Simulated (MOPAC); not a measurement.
**CH8OSi3 (SMILES [SiH3][SiH]1OC[SiH2]1) in MOPAC**

Aim: the charge distribution of CH8OSi3.

The calculation is run with MOPAC 23.2.5.

3 further runs of the same task are left out: 1 that didn't finish, 2 set aside as unsound or not needed.

## 1. The system as given

CH8OSi3: 13 atoms, total charge 0, spin state singlet. As SMILES, `[SiH3][SiH]1OC[SiH2]1`. The shape comes from a force field and isn't a relaxed structure.

Bond lengths: Si1–Si2 2.204 Å, Si2–O3 1.653 Å, O3–C4 1.535 Å, Si2–Si5 2.191 Å, C4–Si5 1.896 Å, Si1–H6 1.547 Å, Si1–H7 1.506 Å, Si1–H8 1.455 Å, Si2–H9 1.444 Å, C4–H10 1.055 Å, C4–H11 1.160 Å, Si5–H12 1.489 Å, Si5–H13 1.532 Å. Some angles: Si1–Si2–O3 113.4°, Si1–Si2–Si5 113.4°, O3–Si2–Si5 82.1°, Si2–O3–C4 100.5°, O3–C4–Si5 95.8°, Si2–Si5–C4 73.4°, Si1–Si2–H9 116.8°, O3–Si2–H9 110.4°, Si5–Si2–H9 115.7°, Si2–Si1–H6 111.5°.

## 2. The run

The input, job.mop:

```
ITRY=70 NOMM LOCALIZE MULLIK PRTINT EPS=7.43 1SCF CHARGE=0 BONDS SHIFT=100 PM6-ORG AUX(PRECISION=9) THREADS=1
job CH8OSi3
[SiH3][SiH]1OC[SiH2]1
Si    -2.085300 +1     0.283900 +1    -0.396500 +1
Si    -0.152500 +1    -0.709300 +1    -0.765600 +1
O      0.421700 +1    -1.536700 +1     0.544900 +1
C      1.240900 +1    -0.437000 +1     1.234500 +1
Si     1.577900 +1     0.565800 +1    -0.338600 +1
H     -2.411200 +1     1.319300 +1    -1.498800 +1
H     -2.085700 +1     1.086900 +1     0.877200 +1
H     -3.224300 +1    -0.621300 +1    -0.368400 +1
H     -0.054900 +1    -1.521000 +1    -1.955400 +1
H      2.058100 +1    -0.821500 +1     1.779900 +1
H      0.522700 +1     0.065300 +1     1.994500 +1
H      2.903800 +1     0.226400 +1    -0.925400 +1
H      1.309300 +1     2.064600 +1    -0.167500 +1
```

Launch:

```
$ mopac job.mop
```

job.out:

```text
MOPAC v23.2.5
PM6-ORG CALCULATION RESULTS

 *  PM6-ORG    - The PM6-ORG Hamiltonian to be used
 *  NOMM       - DO NOT MAKE MM CORRECTION TO CONH BARRIER
 *
 *
 *
 *                 CHARGE ON SYSTEM = 0
 *
 *
 *
 *  EPS=7.43   - USE COSMO IMPLICIT SOLVATION MODEL
 *  1SCF       - DO 1 SCF AND THEN STOP
 *  THREADS=1  - MULTI-THREADING NOT USED
 *  SHIFT      - A DAMPING FACTOR OF  100.00 DEFINED
 *  ITRY=      - DO A MAXIMUM OF    70 ITERATIONS FOR SCF
 *  PRTINT     - INTERATOMIC DISTANCES TO BE PRINTED
 *  AUX        - OUTPUT AUXILIARY INFORMATION
 *  BONDS      - FINAL BOND-ORDER MATRIX TO BE PRINTED
 *  LOCALIZE   - LOCALIZED ORBITALS TO BE PRINTED
 *  MULLIK     - THE MULLIKEN ANALYSIS TO BE PERFORMED
ITRY=70 NOMM LOCALIZE MULLIK PRTINT EPS=7.43 1SCF CHARGE=0 BONDS SHIFT=100 PM6-ORG AUX(PRECISION=9) THREADS=1
 job CH8OSi3
 [SiH3][SiH]1OC[SiH2]1
   ATOM   CHEMICAL          X               Y               Z
  NUMBER   SYMBOL      (ANGSTROMS)     (ANGSTROMS)     (ANGSTROMS)

     1      Si         -2.08530000  *   0.28390000  *  -0.39650000  *
     2      Si         -0.15250000  *  -0.70930000  *  -0.76560000  *
     3       O          0.42170000  *  -1.53670000  *   0.54490000  *
     4       C          1.24090000  *  -0.43700000  *   1.23450000  *
     5      Si          1.57790000  *   0.56580000  *  -0.33860000  *
     6       H         -2.41120000  *   1.31930000  *  -1.49880000  *
     7       H         -2.08570000  *   1.08690000  *   0.87720000  *
     8       H         -3.22430000  *  -0.62130000  *  -0.36840000  *
     9       H         -0.05490000  *  -1.52100000  *  -1.95540000  *
    10       H          2.05810000  *  -0.82150000  *   1.77990000  *
    11       H          0.52270000  *   0.06530000  *   1.99450000  *
    12       H          2.90380000  *   0.22640000  *  -0.92540000  *
    13       H          1.30930000  *   2.06460000  *  -0.16750000  *

          CARTESIAN COORDINATES

    NO.       ATOM           X           Y           Z

     1        Si         -2.0853      0.2839     -0.3965
     2        Si         -0.1525     -0.7093     -0.7656
     3         O          0.4217     -1.5367      0.5449
     4         C          1.2409     -0.4370      1.2345
     5        Si          1.5779      0.5658     -0.3386
     6         H         -2.4112      1.3193     -1.4988
     7         H         -2.0857      1.0869      0.8772
     8         H         -3.2243     -0.6213     -0.3684
     9         H         -0.0549     -1.5210     -1.9554
    10         H          2.0581     -0.8215      1.7799
    11         H          0.5227      0.0653      1.9945
    12         H          2.9038      0.2264     -0.9254
    13         H          1.3093      2.0646     -0.1675

          DATA ARE NOT AVAILABLE FOR ELEMENT NO. 14

          Parameters for some elements are missing

           Empirical Formula: C H8 O Si3  =    13 atoms

 *                                                                            *
 *     Error and normal termination messages reported in this calculation     *
 *                                                                            *
 * Parameters for some elements are missing                                   *
 * JOB ENDED NORMALLY                                                         *
 *                                                                            *

 TOTAL JOB TIME:             0.00 SECONDS

 == MOPAC DONE ==
```

Run time: 0.02 s. Hardware: 1 thread of Arm Neoverse N1, shared host.

## 3. What went wrong

The program refused the input.

What is wrong: no parameters.
